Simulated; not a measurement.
# TePdSe: one candidate of a structure search, part 3 of 4

The task: take a trial cell of TePdSe to zero force and stress.

DFT PBE, scalar-relativistic, plane waves, PAW. The steps go on from the part before.

### Step 6. Relaxation on the finer mesh

The end of the coarse run is made exact in the group found at a tolerance of 0.06 Å and reduced to its primitive cell.

Input file input.yaml:

```yaml
crystal:
  lattice:
    - [3.9893722065, 0.0, 0.0]
    - [0.0, 3.9893722065, 0.0]
    - [0.0, 0.0, 9.2441207804]
  atoms:
    - { symbol: Te, position: [0.5, 0.0, 0.6951452245] }
    - { symbol: Te, position: [0.0, 0.5, 0.3048547755] }
    - { symbol: Pd, position: [0.0, 0.0, 0.5] }
    - { symbol: Pd, position: [0.5, 0.5, 0.5] }
    - { symbol: Se, position: [0.0, 0.0, 0.0] }
    - { symbol: Se, position: [0.5, 0.5, 0.0] }
basis:
  ecutwfc: 420
kpoints:
  mp_grid: { grid: [10, 10, 4] }
hamiltonian:
  xc: pbe
scf:
  occupations: { method: gaussian, width: 0.1 }
output:
  forces: true
  stress: true
  eigenvalues: true
relax:
  adjacent_minimum: "off"
  f_tol: 0.01
  max_steps: 80
  cell: { stress_tol: 0.05 }
```

Command:

```
> dft run input.yaml --threads 1 --pin off --max-ram 2560MiB --backend cpu --events-out ev --progress --plain --runs-dir out
```

What it wrote:

```text
Warning: RAYON_NUM_THREADS=1 ignored (pool sized by the plan → 1); use --threads N
[... 10 set-up lines as earlier in the session ...]
Crystal: 6 atoms, lattice volume = 147.121 Å³
Basis set: ecut = 420 eV, 2879 PW (Γ), exchange–correlation on 54×54×128 points (8 copies of the dense FFT grid, shifted against one another)
Bands: 60, of which v1, the nominal top of the filled ones, is band 50 counted from 1 (49 counted from 0)
[... 1 set-up line as earlier in the session ...]
Space group: P4/nmm (ITA 129), of the structure as read, at distance tolerance 5.3e-5 Å
k-points: 63 of 400
[... 10 set-up lines as earlier in the session ...]
SCF iter   1: F=—  HF=-38844.091553 eV  |F-HF|=—  |Δ(HF+E_count)|=         —  Δρ=3.27e-3  dr2=2.55e-2  ethr=1.77e-3  ⟨swp⟩=6.6  Hψ=14159  notcnv=0  defer=70
preconditioner: auto → LDOS  [metal: Δε(μ)=0.014 eV  Ē_g=8.646 eV  σ=0.100 eV  W_gap=0.08  n_scr=38 (ndim 8)  ℏωp=20.3 eV  f_vac=0.075  D(μ)=5.52/eV (n_scr^D=46)  β→1.0]
SCF iter   2: F=—  HF=-38844.092330 eV  |F-HF|=—  |Δ(HF+E_count)|=   7.76e-4  Δρ=1.22e-3  dr2=3.85e-3  ethr=2.55e-5  ⟨swp⟩=2.0  Hψ=5739  notcnv=0  defer=146
SCF iter   3: F=—  HF=-38844.092082 eV  |F-HF|=—  |Δ(HF+E_count)|=   2.48e-4  Δρ=5.83e-4  dr2=8.31e-4  ethr=3.85e-6  ⟨swp⟩=2.0  Hψ=4761  notcnv=0  defer=146
SCF iter   4: F=—  HF=-38844.091839 eV  |F-HF|=—  |Δ(HF+E_count)|=   2.43e-4  Δρ=2.58e-4  dr2=1.04e-4  ethr=8.31e-7  ⟨swp⟩=2.0  Hψ=6435  notcnv=0  defer=146
SCF iter   5: F=—  HF=-38844.091820 eV  |F-HF|=—  |Δ(HF+E_count)|=   1.88e-5  Δρ=4.45e-5  dr2=3.21e-6  ethr=1.04e-7  ⟨swp⟩=2.0  Hψ=5453  notcnv=0  defer=146
SCF iter   6: F=—  HF=-38844.091831 eV  |F-HF|=—  |Δ(HF+E_count)|=   1.12e-5  Δρ=1.09e-5  dr2=1.79e-7  ethr=3.21e-9  ⟨swp⟩=2.0  Hψ=6098  notcnv=0  defer=146
SCF iter   7: F=-38844.091831 eV  HF=-38844.091831 eV  |F-HF|=8.55e-9  |Δ(HF+E_count)|=   1.04e-7  Δρ=3.33e-6  dr2=1.29e-8  ethr=1.00e-10  ⟨swp⟩=11.0  Hψ=16471  notcnv=0
SCF 1 converged in 7 iterations: F = -38844.091831 eV  dr2 = 1.29e-8
relax step   1: F+E_penalty+E_count = -38844.09183138 eV  Δ(F+E_penalty+E_count) = +0.000e0 eV  max|allowed force component| = 5.458e-2 eV/Å  Δτ_max = 0.0000 Å  P = +0.080 GPa  Ω = 147.121 Å³  (7 SCF iters, dr2 threshold 1.00e-7 eV, accepted)
Crystal: 6 atoms, lattice volume = 147.260 Å³
Basis set: ecut = 420 eV, 2895 PW (Γ), exchange–correlation on 54×54×128 points (8 copies of the dense FFT grid, shifted against one another)
[... 2 set-up lines as earlier in the session ...]
iter 1 solved again at ethr=3.12e-5 eV; its pass at ethr=3.10e-3 eV (dr2=3.12e-2 eV) is discarded
SCF iter   1: F=—  HF=-38844.103457 eV  |F-HF|=—  |Δ(HF+E_count)|=         —  Δρ=1.74e-3  dr2=2.69e-2  ethr=3.12e-5  ⟨swp⟩=1.9  Hψ=15986  notcnv=0
preconditioner: auto → LDOS  [metal: Δε(μ)=0.019 eV  Ē_g=8.653 eV  σ=0.100 eV  W_gap=0.11  n_scr=38 (ndim 8)  ℏωp=20.3 eV  f_vac=0.078  D(μ)=5.23/eV (n_scr^D=38)  β→1.0]
SCF iter   2: F=—  HF=-38844.101574 eV  |F-HF|=—  |Δ(HF+E_count)|=   1.88e-3  Δρ=4.32e-4  dr2=2.60e-4  ethr=2.69e-5  ⟨swp⟩=1.0  Hψ=3780  notcnv=0
SCF iter   3: F=—  HF=-38844.101575 eV  |F-HF|=—  |Δ(HF+E_count)|=   2.04e-7  Δρ=2.49e-4  dr2=1.14e-4  ethr=2.60e-7  ⟨swp⟩=2.1  Hψ=6958  notcnv=0
SCF iter   4: F=—  HF=-38844.101538 eV  |F-HF|=—  |Δ(HF+E_count)|=   3.71e-5  Δρ=8.49e-5  dr2=1.42e-5  ethr=1.14e-7  ⟨swp⟩=2.0  Hψ=6777  notcnv=0
SCF iter   5: F=—  HF=-38844.101536 eV  |F-HF|=—  |Δ(HF+E_count)|=   1.40e-6  Δρ=2.38e-5  dr2=1.65e-6  ethr=1.42e-8  ⟨swp⟩=2.0  Hψ=5500  notcnv=0
SCF iter   6: F=-38844.101536 eV  HF=-38844.101536 eV  |F-HF|=6.41e-8  |Δ(HF+E_count)|=   2.92e-7  Δρ=5.27e-6  dr2=8.16e-8  ethr=6.00e-10  ⟨swp⟩=6.9  Hψ=14806  notcnv=0
SCF 2 converged in 6 iterations: F = -38844.101536 eV  dr2 = 8.16e-8
relax step   2: F+E_penalty+E_count = -38844.10153580 eV  Δ(F+E_penalty+E_count) = -9.704e-3 eV  max|allowed force component| = 2.400e-2 eV/Å  Δτ_max = 0.0029 Å  P = +0.025 GPa  Ω = 147.260 Å³  energy of the carried Pulay correction = -2.689e-5 eV  (6 SCF iters, dr2 threshold 6.00e-7 eV, accepted)
Crystal: 6 atoms, lattice volume = 146.142 Å³
Basis set: ecut = 420 eV, 2887 PW (Γ), exchange–correlation on 54×54×128 points (8 copies of the dense FFT grid, shifted against one another)
iter 1 solved again at ethr=4.23e-6 eV; its pass at ethr=3.10e-3 eV (dr2=4.23e-3 eV) is discarded
SCF iter   1: F=—  HF=-38844.102450 eV  |F-HF|=—  |Δ(HF+E_count)|=         —  Δρ=9.91e-4  dr2=2.89e-3  ethr=4.23e-6  ⟨swp⟩=2.0  Hψ=19715  notcnv=0
preconditioner: auto → LDOS  [metal: Δε(μ)=0.009 eV  Ē_g=8.665 eV  σ=0.100 eV  W_gap=0.05  n_scr=38 (ndim 8)  ℏωp=20.4 eV  f_vac=0.076  D(μ)=4.99/eV (n_scr^D=38)  β→1.0]
SCF iter   2: F=—  HF=-38844.102232 eV  |F-HF|=—  |Δ(HF+E_count)|=   2.18e-4  Δρ=4.32e-4  dr2=3.26e-4  ethr=2.89e-6  ⟨swp⟩=2.3  Hψ=5724  notcnv=0
SCF iter   3: F=—  HF=-38844.102198 eV  |F-HF|=—  |Δ(HF+E_count)|=   3.39e-5  Δρ=2.24e-4  dr2=1.23e-4  ethr=3.26e-7  ⟨swp⟩=2.0  Hψ=5792  notcnv=0
SCF iter   4: F=—  HF=-38844.102179 eV  |F-HF|=—  |Δ(HF+E_count)|=   1.87e-5  Δρ=9.16e-5  dr2=1.53e-5  ethr=1.23e-7  ⟨swp⟩=2.0  Hψ=5784  notcnv=0
SCF iter   5: F=—  HF=-38844.102176 eV  |F-HF|=—  |Δ(HF+E_count)|=   3.27e-6  Δρ=1.65e-5  dr2=7.15e-7  ethr=1.53e-8  ⟨swp⟩=2.0  Hψ=6235  notcnv=0
SCF iter   6: F=-38844.102176 eV  HF=-38844.102176 eV  |F-HF|=8.49e-8  |Δ(HF+E_count)|=   1.33e-7  Δρ=4.84e-6  dr2=7.86e-8  ethr=1.26e-10  ⟨swp⟩=7.1  Hψ=17198  notcnv=0
SCF 3 converged in 6 iterations: F = -38844.102176 eV  dr2 = 7.86e-8
relax step   3: F+E_penalty+E_count = -38844.10217572 eV  Δ(F+E_penalty+E_count) = -6.399e-4 eV  max|allowed force component| = 6.183e-2 eV/Å  Δτ_max = 0.0203 Å  P = +0.099 GPa  Ω = 146.142 Å³  energy of the carried Pulay correction = +1.900e-4 eV  (6 SCF iters, dr2 threshold 1.26e-7 eV, accepted)
Crystal: 6 atoms, lattice volume = 147.032 Å³
iter 1 solved again at ethr=9.71e-7 eV; its pass at ethr=3.10e-3 eV (dr2=9.71e-4 eV) is discarded
SCF iter   1: F=—  HF=-38844.103168 eV  |F-HF|=—  |Δ(HF+E_count)|=         —  Δρ=5.37e-4  dr2=7.01e-4  ethr=9.71e-7  ⟨swp⟩=3.0  Hψ=17247  notcnv=0
preconditioner: auto → LDOS  [metal: Δε(μ)=0.005 eV  Ē_g=8.665 eV  σ=0.100 eV  W_gap=0.03  n_scr=38 (ndim 8)  ℏωp=20.3 eV  f_vac=0.078  D(μ)=5.24/eV (n_scr^D=38)  β→1.0]
SCF iter   2: F=—  HF=-38844.103088 eV  |F-HF|=—  |Δ(HF+E_count)|=   7.99e-5  Δρ=1.78e-4  dr2=7.00e-5  ethr=7.01e-7  ⟨swp⟩=1.4  Hψ=4009  notcnv=0
SCF iter   3: F=—  HF=-38844.103091 eV  |F-HF|=—  |Δ(HF+E_count)|=   2.46e-6  Δρ=6.88e-5  dr2=1.58e-5  ethr=7.00e-8  ⟨swp⟩=2.0  Hψ=5779  notcnv=0
SCF iter   4: F=—  HF=-38844.103089 eV  |F-HF|=—  |Δ(HF+E_count)|=   1.38e-6  Δρ=6.13e-5  dr2=6.17e-6  ethr=1.58e-8  ⟨swp⟩=2.0  Hψ=5793  notcnv=0
SCF iter   5: F=—  HF=-38844.103087 eV  |F-HF|=—  |Δ(HF+E_count)|=   1.72e-6  Δρ=7.87e-6  dr2=2.91e-7  ethr=6.17e-9  ⟨swp⟩=2.0  Hψ=5764  notcnv=0
SCF iter   6: F=-38844.103087 eV  HF=-38844.103087 eV  |F-HF|=1.17e-8  |Δ(HF+E_count)|=   5.10e-8  Δρ=2.32e-6  dr2=1.51e-8  ethr=2.39e-10  ⟨swp⟩=5.5  Hψ=15186  notcnv=0
SCF 4 converged in 6 iterations: F = -38844.103087 eV  dr2 = 1.51e-8
relax step   4: F+E_penalty+E_count = -38844.10308741 eV  Δ(F+E_penalty+E_count) = -9.117e-4 eV  max|allowed force component| = 3.889e-3 eV/Å  Δτ_max = 0.0132 Å  P = -0.049 GPa  Ω = 147.032 Å³  energy of the carried Pulay correction = +1.728e-5 eV  (6 SCF iters, dr2 threshold 2.39e-7 eV, accepted)
Crystal: 6 atoms, lattice volume = 146.806 Å³
iter 1 solved again at ethr=4.35e-8 eV; its pass at ethr=3.10e-3 eV (dr2=4.35e-5 eV) is discarded
SCF iter   1: F=—  HF=-38844.103114 eV  |F-HF|=—  |Δ(HF+E_count)|=         —  Δρ=1.02e-4  dr2=4.63e-5  ethr=4.35e-8  ⟨swp⟩=2.2  Hψ=15233  notcnv=0
preconditioner: auto → LDOS  [metal: Δε(μ)=0.010 eV  Ē_g=8.671 eV  σ=0.100 eV  W_gap=0.06  n_scr=38 (ndim 8)  ℏωp=20.3 eV  f_vac=0.077  D(μ)=5.25/eV (n_scr^D=38)  β→1.0]
SCF iter   2: F=—  HF=-38844.103127 eV  |F-HF|=—  |Δ(HF+E_count)|=   1.34e-5  Δρ=4.43e-5  dr2=5.75e-6  ethr=4.35e-8  ⟨swp⟩=2.0  Hψ=4867  notcnv=0
SCF iter   3: F=—  HF=-38844.103122 eV  |F-HF|=—  |Δ(HF+E_count)|=   5.30e-6  Δρ=4.51e-5  dr2=3.31e-6  ethr=5.75e-9  ⟨swp⟩=2.0  Hψ=6598  notcnv=0
SCF iter   4: F=—  HF=-38844.103121 eV  |F-HF|=—  |Δ(HF+E_count)|=   8.46e-7  Δρ=1.35e-5  dr2=3.98e-7  ethr=3.31e-9  ⟨swp⟩=2.0  Hψ=5547  notcnv=0
SCF iter   5: F=—  HF=-38844.103121 eV  |F-HF|=—  |Δ(HF+E_count)|=   7.81e-8  Δρ=3.75e-6  dr2=2.42e-8  ethr=3.98e-10  ⟨swp⟩=2.1  Hψ=4901  notcnv=0
SCF iter   6: F=-38844.103121 eV  HF=-38844.103121 eV  |F-HF|=3.64e-10  |Δ(HF+E_count)|=   5.78e-9  Δρ=4.63e-7  dr2=4.31e-10  ethr=8.84e-12  ⟨swp⟩=5.0  Hψ=14035  notcnv=0
SCF 5 converged in 6 iterations: F = -38844.103121 eV  dr2 = 4.31e-10
relax step   5: F+E_penalty+E_count = -38844.10312103 eV  Δ(F+E_penalty+E_count) = -3.363e-5 eV  max|allowed force component| = 1.461e-2 eV/Å  Δτ_max = 0.0001 Å  P = +0.067 GPa  Ω = 146.806 Å³  energy of the carried Pulay correction = +6.102e-5 eV  (6 SCF iters, dr2 threshold 8.84e-9 eV, rejected (line search))
Crystal: 6 atoms, lattice volume = 146.927 Å³
iter 1 solved again at ethr=1.18e-8 eV; its pass at ethr=3.10e-3 eV (dr2=1.18e-5 eV) is discarded
SCF iter   1: F=—  HF=-38844.103115 eV  |F-HF|=—  |Δ(HF+E_count)|=         —  Δρ=6.12e-5  dr2=1.36e-5  ethr=1.18e-8  ⟨swp⟩=2.2  Hψ=15227  notcnv=0
preconditioner: auto → LDOS  [metal: Δε(μ)=0.009 eV  Ē_g=8.667 eV  σ=0.100 eV  W_gap=0.05  n_scr=38 (ndim 8)  ℏωp=20.3 eV  f_vac=0.077  D(μ)=5.24/eV (n_scr^D=38)  β→1.0]
SCF iter   2: F=—  HF=-38844.103129 eV  |F-HF|=—  |Δ(HF+E_count)|=   1.46e-5  Δρ=2.87e-5  dr2=2.19e-6  ethr=1.18e-8  ⟨swp⟩=2.0  Hψ=5777  notcnv=0
SCF iter   3: F=—  HF=-38844.103127 eV  |F-HF|=—  |Δ(HF+E_count)|=   2.31e-6  Δρ=2.44e-5  dr2=1.00e-6  ethr=2.19e-9  ⟨swp⟩=2.0  Hψ=5868  notcnv=0
SCF iter   4: F=—  HF=-38844.103127 eV  |F-HF|=—  |Δ(HF+E_count)|=   2.31e-7  Δρ=9.24e-6  dr2=1.84e-7  ethr=1.00e-9  ⟨swp⟩=2.1  Hψ=5192  notcnv=0
SCF iter   5: F=—  HF=-38844.103127 eV  |F-HF|=—  |Δ(HF+E_count)|=   3.82e-8  Δρ=2.44e-6  dr2=1.05e-8  ethr=1.84e-10  ⟨swp⟩=2.7  Hψ=6188  notcnv=0
SCF iter   6: F=—  HF=-38844.103127 eV  |F-HF|=—  |Δ(HF+E_count)|=   3.24e-9  Δρ=3.44e-7  dr2=1.50e-10  ethr=1.05e-11  ⟨swp⟩=2.0  Hψ=6144  notcnv=0
SCF iter   7: F=-38844.103127 eV  HF=-38844.103127 eV  |F-HF|=0.00e0  |Δ(HF+E_count)|=  7.28e-12  Δρ=7.69e-8  dr2=8.10e-12  ethr=1.00e-12  ⟨swp⟩=5.0  Hψ=14139  notcnv=0
SCF 6 converged in 7 iterations: F = -38844.103127 eV  dr2 = 8.10e-12
relax step   6: F+E_penalty+E_count = -38844.10312654 eV  Δ(F+E_penalty+E_count) = -3.913e-5 eV  max|allowed force component| = 4.294e-4 eV/Å  Δτ_max = 0.0005 Å  P = -0.006 GPa  Ω = 146.927 Å³  energy of the carried Pulay correction = +3.763e-5 eV  (7 SCF iters, accepted)
[... 1 set-up line as earlier in the session ...]
iter 1 solved again at ethr=6.49e-8 eV; its pass at ethr=3.10e-3 eV (dr2=6.49e-5 eV) is discarded
SCF iter   1: F=—  HF=-38844.101080 eV  |F-HF|=—  |Δ(HF+E_count)|=         —  Δρ=3.12e-4  dr2=3.31e-6  ethr=6.49e-8  ⟨swp⟩=3.7  Hψ=23916  notcnv=0
preconditioner: auto → LDOS  [metal: Δε(μ)=0.010 eV  Ē_g=8.667 eV  σ=0.100 eV  W_gap=0.06  n_scr=38 (ndim 8)  ℏωp=20.3 eV  f_vac=0.077  D(μ)=5.25/eV (n_scr^D=38)  β→1.0]
SCF iter   2: F=—  HF=-38844.102994 eV  |F-HF|=—  |Δ(HF+E_count)|=   1.91e-3  Δρ=1.05e-5  dr2=1.25e-7  ethr=3.31e-9  ⟨swp⟩=2.0  Hψ=5153  notcnv=0
SCF iter   3: F=—  HF=-38844.102994 eV  |F-HF|=—  |Δ(HF+E_count)|=   3.80e-8  Δρ=3.48e-6  dr2=1.45e-8  ethr=1.25e-10  ⟨swp⟩=2.0  Hψ=6946  notcnv=0
SCF iter   4: F=—  HF=-38844.102994 eV  |F-HF|=—  |Δ(HF+E_count)|=  8.08e-10  Δρ=1.40e-6  dr2=3.00e-9  ethr=1.45e-11  ⟨swp⟩=2.0  Hψ=6939  notcnv=0
SCF iter   5: F=—  HF=-38844.102994 eV  |F-HF|=—  |Δ(HF+E_count)|=  2.62e-10  Δρ=6.03e-7  dr2=3.80e-10  ethr=3.00e-12  ⟨swp⟩=2.0  Hψ=6356  notcnv=0
SCF iter   6: F=-38844.102994 eV  HF=-38844.102994 eV  |F-HF|=0.00e0  |Δ(HF+E_count)|=  7.28e-11  Δρ=1.58e-7  dr2=2.42e-11  ethr=1.00e-12  ⟨swp⟩=6.5  Hψ=15128  notcnv=0
SCF 7 converged in 6 iterations: F = -38844.102994 eV  dr2 = 2.42e-11
relax step   7: F+E_penalty+E_count = -38844.10299379 eV  Δ(F+E_penalty+E_count) = +1.328e-4 eV  max|allowed force component| = 2.977e-4 eV/Å  Δτ_max = 0.0000 Å  P = -0.006 GPa  Ω = 146.927 Å³  stress off target by 5.94e-3 GPa  SCF on the basis re-selected at this cell (its energy is not comparable with the rows above)  (6 SCF iters)
basis re-selected at this cell: Δ(F+E_penalty+E_count) = +1.328e-4 eV, ΔP = -0.000 GPa vs the last step (what re-selecting the basis moved, of the pressure what is left beyond the Pulay correction that the steps carried, after the strain that the cell walked since its last selection, with what the two solves' SCF thresholds leave and, on support functions, any second-order correction that the steps lacked; it is no measure of the basis error at this ecutwfc). This SCF's stress stands 5.94e-3 GPa from its target on what of the cell is left free (relax.cell.stress_tol is 5.00e-2 GPa) and its largest allowed force component is 2.98e-4 eV/Å (relax.f_tol is 1.00e-2 eV/Å): within both
SCF converged after 6 iterations
Free energy (F): -38844.102994 eV
Harris-Foulkes:  -38844.102994 eV  (|F-HF|=0.00e0)
Internal energy: -38844.076751 eV  (E = F + TS)
E sigma→0 (E₀):  -38844.089873 eV
Entropy (-TS):   -0.026242 eV (-4.374 meV/atom)
Fermi energy:    10.832144 eV
--- Per-component energies (eV) ---
  E_band       = -1782.299118
  E_kinetic    = 1621.385304
  E_local      = -13302.448423  (includes V_loc(G=0)·N_el)
  E_nonlocal   = -1374.682611
  E_hartree    = 6542.178731
  E_xc         = -792.165004
  E_vxc        = -825.011300  (∫ρ·V_xc dr)
  E_paw        = -20650.438946  (= ΣΔE_a)
  E_vpaw       = -985.898693  (= ΣTr[D̂ρ^β])
  E_aug_tail   = -0.001199  (compensation charges beyond the density's cutoff)
  E_ewald      = -10887.904603
  E_smearing   = -0.026242  (= −TS)
  E_closure    = 0.000000  (closes the sum)
  Σ components = -38844.102994   (vs F -38844.102994, Δ=0.00e0)
--- Forces (eV/Å), atoms counted from 1 ---
  atom   1  Te     0.00000000     0.00000000     0.00029765
  atom   2  Te     0.00000000     0.00000000    -0.00029765
  atom   3  Pd     0.00000000     0.00000000    -0.00000000
  atom   4  Pd     0.00000000     0.00000000     0.00000000
  atom   5  Se     0.00000000     0.00000000    -0.00000000
  atom   6  Se     0.00000000     0.00000000     0.00000000
  max |Σ_I F_I| component: 0.00e0 eV/Å
--- Stress (GPa, compression-positive) ---
       -0.005524       0.000000       0.000000
        0.000000      -0.005524       0.000000
        0.000000       0.000000      -0.005944
  P = ⅓ Tr σ = -0.0057 GPa (-0.057 kbar)
--- Band table (eV; the first three rows and the last of 63) ---
  k-point 0: bands = ["-73.9433", "-73.9205", "-39.7452", "-39.7200", "-39.7200", "-39.7160", "-39.5829", "-39.5829", "-37.3303", "-37.3214", "-37.3098", "-37.2966", "-37.2085", "-37.2085", "-37.2031", "-37.2031", "-37.1751", "-37.1630", "-26.5921", "-26.5921", "-26.5910", "-26.5910", "-26.5897", "-26.5897", "-26.5836", "-26.5814", "-26.5750", "-26.5747", "-3.8654", "-1.3523", "-1.0260", "0.3425", "5.0133", "5.3726", "6.0368", "6.0368", "6.2049", "6.8166", "6.8166", "7.4872", "7.8247", "7.8247", "8.1776", "8.3479", "9.1465", "10.0494", "10.0704", "10.0704", "10.6386", "11.4925", "11.7903", "11.7903", "13.2093", "13.2093", "14.0202", "15.2092", "16.1989", "16.4230", "16.6942", "17.4245"]
  k-point 1: bands = ["-73.9433", "-73.9205", "-39.7452", "-39.7200", "-39.7200", "-39.7160", "-39.5829", "-39.5829", "-37.3303", "-37.3214", "-37.3098", "-37.2966", "-37.2085", "-37.2085", "-37.2031", "-37.2031", "-37.1751", "-37.1630", "-26.5921", "-26.5921", "-26.5910", "-26.5910", "-26.5897", "-26.5897", "-26.5836", "-26.5814", "-26.5750", "-26.5747", "-3.8601", "-1.4853", "-0.8762", "0.3426", "4.8381", "5.5014", "6.0093", "6.0093", "6.2049", "6.8932", "6.8932", "7.2245", "7.7787", "7.7787", "8.1675", "8.9344", "9.1465", "9.9809", "9.9809", "10.0494", "10.6711", "11.0516", "11.9712", "11.9712", "13.1747", "13.1747", "14.3455", "15.1183", "15.8974", "16.1222", "16.6332", "16.9899"]
  k-point 2: bands = ["-73.9433", "-73.9205", "-39.7452", "-39.7200", "-39.7200", "-39.7160", "-39.5829", "-39.5829", "-37.3303", "-37.3214", "-37.3098", "-37.2966", "-37.2085", "-37.2085", "-37.2031", "-37.2031", "-37.1751", "-37.1630", "-26.5921", "-26.5921", "-26.5910", "-26.5910", "-26.5897", "-26.5897", "-26.5836", "-26.5814", "-26.5750", "-26.5747", "-3.8546", "-1.5724", "-0.7719", "0.3426", "4.7103", "5.5840", "5.9847", "5.9847", "6.2049", "6.9753", "6.9753", "7.0681", "7.7239", "7.7239", "8.1576", "9.1465", "9.7238", "9.9029", "9.9029", "10.0494", "10.3246", "10.7040", "12.1577", "12.1577", "13.1266", "13.1266", "14.7969", "15.0622", "15.3475", "16.0352", "16.5924", "16.6782"]
  k-point 62: bands = ["-73.9318", "-73.9318", "-39.7359", "-39.7359", "-39.7304", "-39.7304", "-39.5702", "-39.5702", "-37.3153", "-37.3153", "-37.3142", "-37.3142", "-37.2090", "-37.2090", "-37.2027", "-37.2027", "-37.1683", "-37.1683", "-26.5936", "-26.5936", "-26.5913", "-26.5913", "-26.5874", "-26.5874", "-26.5777", "-26.5777", "-26.5762", "-26.5762", "-1.7056", "-1.7056", "-0.5378", "-0.5378", "4.8973", "4.8973", "5.3159", "5.3159", "6.8420", "6.8420", "7.0082", "7.0082", "7.2231", "7.2231", "8.5462", "8.5462", "8.6998", "8.6998", "8.8696", "8.8696", "9.0381", "9.0381", "10.9765", "10.9765", "14.4578", "14.4578", "14.4688", "14.4688", "16.8681", "16.8681", "18.5393", "18.5393"]
--- Relaxed structure (6 steps of the walk, 5 accepted, 1 SCFs on fresh bases) ---
  F+E_penalty+E_count = -38844.10299379 eV   max|allowed force component| = 2.977e-4 eV/Å   (the final SCF, on the basis selected at the relaxed cell)
  cell:  # Å, volume = 146.9266 Å³
    - [4.029841965172167, -4.45720797087997e-34, 0.0]
    - [-4.366244542902827e-34, 4.029841965172167, 0.0]
    - [0.0, 0.0, 9.04741237721129]
  atoms:
    - { symbol: Te, position: [0.5, 1.8480854096152855e-35, 0.6956513236359962] }
    - { symbol: Te, position: [-5.204811969936928e-35, 0.5, 0.30434867636400365] }
    - { symbol: Pd, position: [9.16499499054111e-35, 6.223144746663716e-36, 0.5] }
    - { symbol: Pd, position: [0.5, 0.5, 0.5] }
    - { symbol: Se, position: [-5.75169438706798e-35, 3.960183020604183e-36, 6.944702080161481e-36] }
    - { symbol: Se, position: [0.5, 0.5, 6.944702080161481e-36] }
```

Run time: 4.4 min. Hardware: 1 thread of Arm Neoverse V1, shared host; peak memory 0.67 GiB.

Step by step:

```
step  E - E(step 1) (eV/cell)  largest force component (eV/Å)  pressure (GPa)  volume (Å³)
   1                   0.0000                          0.0546            0.08       147.12
   2                  -0.0097                          0.0240            0.02       147.26
   3                  -0.0103                          0.0618            0.10       146.14
   4                  -0.0113                          0.0039           -0.05       147.03
   5                  -0.0113                          0.0146            0.07       146.81
   6                  -0.0113                          0.0004           -0.01       146.93
   7                  -0.0112                          0.0003           -0.01       146.93
```

Step 1 is the start. Step 7 repeats the geometry before it on a plane-wave basis chosen anew for that cell, so its energy need not be comparable with the rows above. Step 5 was tried and not accepted.

|  | before | after | change |
| --- | --- | --- | --- |
| a (Å) | 3.989 | 4.030 | +1.0 % |
| b (Å) | 3.989 | 4.030 | +1.0 % |
| c (Å) | 9.244 | 9.047 | -2.1 % |
| volume (Å³/atom) | 24.52 | 24.49 | -0.1 % |
| shortest distance (Å) | 2.689 | 2.682 | -0.3 % |
| space group (0.01 Å) | P4/nmm | P4/nmm | same |

The run keeps the 16 symmetry operations of the start, so it could not have lowered the symmetry.

(Continued in part 4 of 4.)
